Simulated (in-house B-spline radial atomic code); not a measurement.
# Pa³³⁺: excited configurations

Wanted: excitation energies of Pa³³⁺ as differences of total energies (ΔSCF).

Method: Dirac-Hartree-Fock, average of configuration, Fermi nucleus, basis-set limit. Code: in-house B-spline radial atomic code version 1.

**1. The atom as given**

| Item | Value |
| --- | --- |
| element | protactinium (Z = 91) |
| charge | +33 |
| electrons | 58 |
| configuration | [Kr] 4d10 4f12 |
| Hamiltonian | Dirac-Coulomb |
| nucleus | Fermi, rms radius 5.700 fm |

Outer shells as boxes (Hund's rule):

[Kr] 4d10 4f12
```
[Kr] core
4d [↑↓][↑↓][↑↓][↑↓][↑↓]
4f [↑↓][↑↓][↑↓][↑↓][↑↓][↑ ][↑ ]
```

The boxes draw the filling by Hund's rule, which heavy ions in jj coupling don't follow; these runs average over all states of the configuration.

The run's settings:

```ini
Z = 91
electrons = 58.0
configuration = [Kr] 4d10 4f12
hamiltonian = dirac
method = hf
spin_polarised = False
nucleus = fermi
rms_radius = 5.699522479557397
mass_number = 231
atomic_mass = 231.0358825
speed_of_light = 137.035999084
```

This reference run was done before. Its total energy is -26741.226651 hartree, and its levels are (the highest eight at most):

| orbital | occupation | energy (eV) | <r> (bohr) |
| --- | --- | --- | --- |
| 3d5/2 | 6 | -4520.77 | 0.1420 |
| 4s1/2 | 2 | -2393.88 | 0.3211 |
| 4p1/2 | 2 | -2231.65 | 0.3190 |
| 4p3/2 | 4 | -2000.22 | 0.3506 |
| 4d3/2 | 4 | -1740.02 | 0.3448 |
| 4d5/2 | 6 | -1695.96 | 0.3543 |
| 4f5/2 | 5.14286 | -1361.77 | 0.3354 |
| 4f7/2 | 6.85714 | -1350.11 | 0.3398 |

**2. [Kr] 4d10 4f11 6d1**

The settings differ from step 1 so:

```diff
@@ -2,3 +2,3 @@
 electrons = 58.0
-configuration = [Kr] 4d10 4f12
+configuration = [Kr] 4d10 4f11 6d1
 hamiltonian = dirac
```

Main fields of the result record, rounded:

```text
{
  "status": "converged",
  "iterations": 9,
  "energy [hartree]": {"total": -26713.0441937, "kinetic": 32553.5106261, "nuclear": -66410.2013217, "coulomb": 7555.09590718, "exact_exchange": -411.449405348},
  "breit [hartree]": {"gaunt": 39.91647, "retardation": -4.1931, "frequency_dependence": -0.9460807},
  "qed [hartree]": {"self_energy": 32.24004, "uehling": -7.911815, "wichmann_kroll": 0.4158703},
  "recoil [hartree]": 0.03669998,
  "total_with_corrections [hartree]": -26653.4861165,
  "orbitals [hartree, bohr; first row names the columns]": [
    ["name", "occ", "eps", "<r>"],
    ["1s1/2", 2.0, -4208.7129, 0.013878],
    ["2s1/2", 2.0, -822.33799, 0.05746],
    ["2p1/2", 2.0, -793.22395, 0.046656],
    ["2p3/2", 4.0, -659.73276, 0.056699],
    ["3s1/2", 2.0, -239.09275, 0.14915],
    ["3p1/2", 2.0, -225.93563, 0.14031],
    ["3p3/2", 4.0, -194.79405, 0.15815],
    ["3d3/2", 4.0, -174.06902, 0.1366],
    ["3d5/2", 6.0, -167.75393, 0.1419],
    ["4s1/2", 2.0, -89.29368, 0.32012],
    ["4p1/2", 2.0, -83.326749, 0.31786],
    ["4p3/2", 4.0, -74.743306, 0.34907],
    ["4d3/2", 4.0, -65.174704, 0.34287],
    ["4d5/2", 6.0, -63.534839, 0.35223],
    ["4f5/2", 4.7143, -51.366354, 0.33226],
    ["4f7/2", 6.2857, -50.929942, 0.33655],
    ["6d3/2", 0.4, -21.634961, 1.1053],
    ["6d5/2", 0.6, -21.369533, 1.1199]
  ],
  "sum_r [bohr^k]": {"-1": 729.9138, "1": 14.0251, "2": 5.684915},
  "energy_minus_base [hartree]": 28.1824571,
  "energy_minus_base_with_corrections [hartree]": 28.1831454
}
```

Run time: 0.95 s. Hardware: 1 thread, shared host.

energy_minus_base is the energy less that of the reference run.

**3. Configuration [Kr] 4d10 4f11 6g1**

The settings differ from step 2 so:

```diff
@@ -2,3 +2,3 @@
 electrons = 58.0
-configuration = [Kr] 4d10 4f11 6d1
+configuration = [Kr] 4d10 4f11 6g1
 hamiltonian = dirac
```

Result record:

```text
{
  "status": "converged",
  "iterations": 9,
  "energy [hartree]": {"total": -26708.3358868, "kinetic": 32548.537522, "nuclear": -66395.8420155, "coulomb": 7550.40279758, "exact_exchange": -411.434190774},
  "breit [hartree]": {"gaunt": 39.90512, "retardation": -4.191226, "frequency_dependence": -0.9460939},
  "qed [hartree]": {"self_energy": 32.24033, "uehling": -7.911943, "wichmann_kroll": 0.415877},
  "recoil [hartree]": 0.03669769,
  "total_with_corrections [hartree]": -26648.7871266,
  "orbitals [hartree, bohr; first row names the columns]": [
    ["name", "occ", "eps", "<r>"],
    ["1s1/2", 2.0, -4208.8734, 0.013878],
    ["2s1/2", 2.0, -822.4852, 0.057459],
    ["2p1/2", 2.0, -793.37542, 0.046655],
    ["2p3/2", 4.0, -659.87949, 0.056697],
    ["3s1/2", 2.0, -239.18972, 0.14913],
    ["3p1/2", 2.0, -226.03689, 0.1403],
    ["3p3/2", 4.0, -194.88689, 0.15813],
    ["3d3/2", 4.0, -174.17158, 0.13658],
    ["3d5/2", 6.0, -167.85384, 0.14188],
    ["4s1/2", 2.0, -89.340872, 0.32008],
    ["4p1/2", 2.0, -83.374678, 0.31782],
    ["4p3/2", 4.0, -74.788601, 0.34902],
    ["4d3/2", 4.0, -65.22057, 0.34283],
    ["4d5/2", 6.0, -63.579854, 0.35219],
    ["4f5/2", 4.7143, -51.418581, 0.33218],
    ["4f7/2", 6.2857, -50.981588, 0.33646],
    ["6g7/2", 0.44444, -16.773416, 1.2061],
    ["6g9/2", 0.55556, -16.761291, 1.2078]
  ],
  "sum_r [bohr^k]": {"-1": 729.756, "1": 14.116, "2": 5.950958},
  "energy_minus_base [hartree]": 32.8907641,
  "energy_minus_base_with_corrections [hartree]": 32.8821353
}
```

Run time: 1.2 s. Hardware: 1 thread, shared host.

**4. [Kr] 4d9 4f12 6f1**

The settings differ from step 3 so:

```diff
@@ -2,3 +2,3 @@
 electrons = 58.0
-configuration = [Kr] 4d10 4f11 6g1
+configuration = [Kr] 4d9 4f12 6f1
 hamiltonian = dirac
```

Result record:

```text
{
  "status": "converged",
  "iterations": 9,
  "energy [hartree]": {"total": -26697.2852581, "kinetic": 32535.567542, "nuclear": -66374.361129, "coulomb": 7551.74095863, "exact_exchange": -410.232629717},
  "breit [hartree]": {"gaunt": 39.85582, "retardation": -4.183733, "frequency_dependence": -0.9457758},
  "qed [hartree]": {"self_energy": 32.23935, "uehling": -7.912232, "wichmann_kroll": 0.4158919},
  "recoil [hartree]": 0.03668368,
  "total_with_corrections [hartree]": -26637.7792495,
  "orbitals [hartree, bohr; first row names the columns]": [
    ["name", "occ", "eps", "<r>"],
    ["1s1/2", 2.0, -4209.114, 0.013878],
    ["2s1/2", 2.0, -822.61725, 0.057452],
    ["2p1/2", 2.0, -793.53863, 0.046648],
    ["2p3/2", 4.0, -660.00855, 0.056687],
    ["3s1/2", 2.0, -239.08075, 0.14911],
    ["3p1/2", 2.0, -225.94531, 0.14027],
    ["3p3/2", 4.0, -194.78105, 0.15811],
    ["3d3/2", 4.0, -174.09056, 0.13671],
    ["3d5/2", 6.0, -167.76481, 0.14202],
    ["4s1/2", 2.0, -89.226967, 0.32022],
    ["4p1/2", 2.0, -83.238959, 0.31798],
    ["4p3/2", 4.0, -74.669415, 0.34926],
    ["4d3/2", 3.6, -65.204228, 0.34287],
    ["4d5/2", 5.4, -63.56868, 0.3522],
    ["4f5/2", 5.1429, -51.29427, 0.33262],
    ["4f7/2", 6.8571, -50.859697, 0.3369],
    ["6f5/2", 0.42857, -18.949665, 1.1736],
    ["6f7/2", 0.57143, -18.877982, 1.1787]
  ],
  "sum_r [bohr^k]": {"-1": 729.52, "1": 14.07985, "2": 5.856627},
  "energy_minus_base [hartree]": 43.9413928,
  "energy_minus_base_with_corrections [hartree]": 43.8900124
}
```

It took 1 s on 1 thread, shared host.

**5. Run with [Kr] 4d9 4f12 8s1**

The settings differ from step 4 so:

```diff
@@ -2,3 +2,3 @@
 electrons = 58.0
-configuration = [Kr] 4d9 4f12 6f1
+configuration = [Kr] 4d9 4f12 8s1
 hamiltonian = dirac
```

Result record:

```text
{
  "status": "converged",
  "iterations": 9,
  "energy [hartree]": {"total": -26691.2152642, "kinetic": 32531.2519558, "nuclear": -66340.9687122, "coulomb": 7528.63328563, "exact_exchange": -410.131793379},
  "breit [hartree]": {"gaunt": 39.85983, "retardation": -4.183838, "frequency_dependence": -0.9457302},
  "qed [hartree]": {"self_energy": 32.24668, "uehling": -7.913993, "wichmann_kroll": 0.4159795},
  "recoil [hartree]": 0.03668798,
  "total_with_corrections [hartree]": -26631.6996477,
  "orbitals [hartree, bohr; first row names the columns]": [
    ["name", "occ", "eps", "<r>"],
    ["1s1/2", 2.0, -4209.5098, 0.013878],
    ["2s1/2", 2.0, -823.0381, 0.057452],
    ["2p1/2", 2.0, -793.95254, 0.046649],
    ["2p3/2", 4.0, -660.42676, 0.056688],
    ["3s1/2", 2.0, -239.50974, 0.1491],
    ["3p1/2", 2.0, -226.37134, 0.14027],
    ["3p3/2", 4.0, -195.20471, 0.1581],
    ["3d3/2", 4.0, -174.51503, 0.1367],
    ["3d5/2", 6.0, -168.18904, 0.14201],
    ["4s1/2", 2.0, -89.622762, 0.32011],
    ["4p1/2", 2.0, -83.631574, 0.31788],
    ["4p3/2", 4.0, -75.055082, 0.34912],
    ["4d3/2", 3.6, -65.590054, 0.34269],
    ["4d5/2", 5.4, -63.952657, 0.35201],
    ["4f5/2", 5.1429, -51.681819, 0.33237],
    ["4f7/2", 6.8571, -51.246375, 0.33665],
    ["8s1/2", 1.0, -12.837018, 1.9935]
  ],
  "sum_r [bohr^k]": {"-1": 729.1531, "1": 14.89098, "2": 8.704406},
  "energy_minus_base [hartree]": 50.0113867,
  "energy_minus_base_with_corrections [hartree]": 49.9696142
}
```

Wall time 1 s (1 thread, shared host).

Radial density 4πr²n(r) and radial functions P(r) = rR(r):

| r (bohr) | 4πr²n | 4d5/2 | 4f7/2 | 8s1/2 |
| --- | --- | --- | --- | --- |
| 0.00160 | 39.18 | 0.0001 | 0.0000 | 0.0862 |
| 0.00249 | 64.69 | 0.0004 | 0.0000 | 0.1078 |
| 0.00386 | 97.23 | 0.0015 | 0.0000 | 0.1257 |
| 0.00601 | 128.2 | 0.0052 | 0.0000 | 0.1290 |
| 0.00934 | 139.9 | 0.0172 | 0.0003 | 0.0999 |
| 0.0145 | 127.5 | 0.0536 | 0.0013 | 0.0198 |
| 0.0226 | 127.7 | 0.1551 | 0.0064 | -0.1059 |
| 0.0351 | 166.1 | 0.3904 | 0.0280 | -0.1949 |
| 0.0545 | 162.1 | 0.8009 | 0.1087 | -0.0953 |
| 0.0847 | 142.1 | 1.1617 | 0.3533 | 0.1924 |
| 0.132 | 163.9 | 0.7536 | 0.8945 | 0.2000 |
| 0.205 | 100.5 | -0.7798 | 1.5910 | -0.2867 |
| 0.318 | 108.5 | -1.9039 | 1.7835 | -0.0929 |
| 0.495 | 35.28 | -1.2004 | 1.0689 | 0.4416 |
| 0.769 | 1.596 | -0.2206 | 0.2544 | -0.5381 |
| 1.20 | 0.3272 | -0.0067 | 0.0132 | 0.5699 |
| 1.86 | 0.3708 | 0.0000 | 0.0001 | -0.6089 |
| 2.89 | 0.1955 | 0.0000 | 0.0000 | -0.4421 |
| 4.49 | 2.717e-05 | 0.0000 | 0.0000 | -0.0052 |
| 6.98 | 1.278e-08 | 0.0000 | 0.0000 | 0.0001 |

On the record's full grid the radial density has clear maxima near r = 0.0093, 0.044, 0.13, 0.32, 1.2, 2.3 bohr.

**6. Configuration [Kr] 4d10 4f11 7f1**

The settings differ from step 5 so:

```diff
@@ -2,3 +2,3 @@
 electrons = 58.0
-configuration = [Kr] 4d9 4f12 8s1
+configuration = [Kr] 4d10 4f11 7f1
 hamiltonian = dirac
```

Result record:

```text
{
  "status": "converged",
  "iterations": 9,
  "energy [hartree]": {"total": -26705.109721, "kinetic": 32545.303255, "nuclear": -66375.4873528, "coulomb": 7536.41806907, "exact_exchange": -411.343692349},
  "breit [hartree]": {"gaunt": 39.90689, "retardation": -4.191497, "frequency_dependence": -0.9460738},
  "qed [hartree]": {"self_energy": 32.24014, "uehling": -7.911908, "wichmann_kroll": 0.4158752},
  "recoil [hartree]": 0.03669043,
  "total_with_corrections [hartree]": -26645.5596058,
  "orbitals [hartree, bohr; first row names the columns]": [
    ["name", "occ", "eps", "<r>"],
    ["1s1/2", 2.0, -4209.0962, 0.013878],
    ["2s1/2", 2.0, -822.70662, 0.057459],
    ["2p1/2", 2.0, -793.59703, 0.046655],
    ["2p3/2", 4.0, -660.10102, 0.056698],
    ["3s1/2", 2.0, -239.42386, 0.14914],
    ["3p1/2", 2.0, -226.26962, 0.1403],
    ["3p3/2", 4.0, -195.12383, 0.15814],
    ["3d3/2", 4.0, -174.40425, 0.13659],
    ["3d5/2", 6.0, -168.08755, 0.14189],
    ["4s1/2", 2.0, -89.601644, 0.32008],
    ["4p1/2", 2.0, -83.634543, 0.31782],
    ["4p3/2", 4.0, -75.048364, 0.349],
    ["4d3/2", 4.0, -65.478319, 0.3428],
    ["4d5/2", 6.0, -63.837431, 0.35215],
    ["4f5/2", 4.7143, -51.673545, 0.3321],
    ["4f7/2", 6.2857, -51.2367, 0.33638],
    ["7f5/2", 0.42857, -13.564765, 1.7071],
    ["7f7/2", 0.57143, -13.521672, 1.7131]
  ],
  "sum_r [bohr^k]": {"-1": 729.5324, "1": 14.61835, "2": 7.596239},
  "energy_minus_base [hartree]": 36.1169298,
  "energy_minus_base_with_corrections [hartree]": 36.1096561
}
```

Run time: 1 s. Hardware: 1 thread, shared host.

**7. The excitation energies**

| net move | configuration | energy above the reference (eV) | with Breit, QED, recoil (eV) | largest <r> (bohr) |
| --- | --- | --- | --- | --- |
| 4f → 6d | [Kr] 4d10 4f11 6d1 | 766.88 | 766.90 | 1.12 |
| 4f → 6g | [Kr] 4d10 4f11 6g1 | 895.00 | 894.77 | 1.21 |
| 4f → 7f | [Kr] 4d10 4f11 7f1 | 982.79 | 982.59 | 1.71 |
| 4d → 6f | [Kr] 4d9 4f12 6f1 | 1195.71 | 1194.31 | 1.18 |
| 4d → 8s | [Kr] 4d9 4f12 8s1 | 1360.88 | 1359.74 | 1.99 |

Quantum defects of the promoted electron, δ = n − ζ/√(−2ε) with ζ = 34 and ε its orbital energy in hartree:

| promotion | δ |
| --- | --- |
| 4f → 6d | 0.812 |
| 4f → 6g | 0.129 |
| 4f → 7f | 0.466 |
| 4d → 6f | 0.471 |
| 4d → 8s | 1.290 |

**Reading.** At the bottom stands 4f → 6d (766.88 eV), at the top 4d → 8s (1360.88 eV). Two partly filled shells share a symmetry and can mix in the average, which may lower the energy, for: 4f → 7f; 4d → 6f. These are averages over configurations, without correlation, not spectroscopic levels.
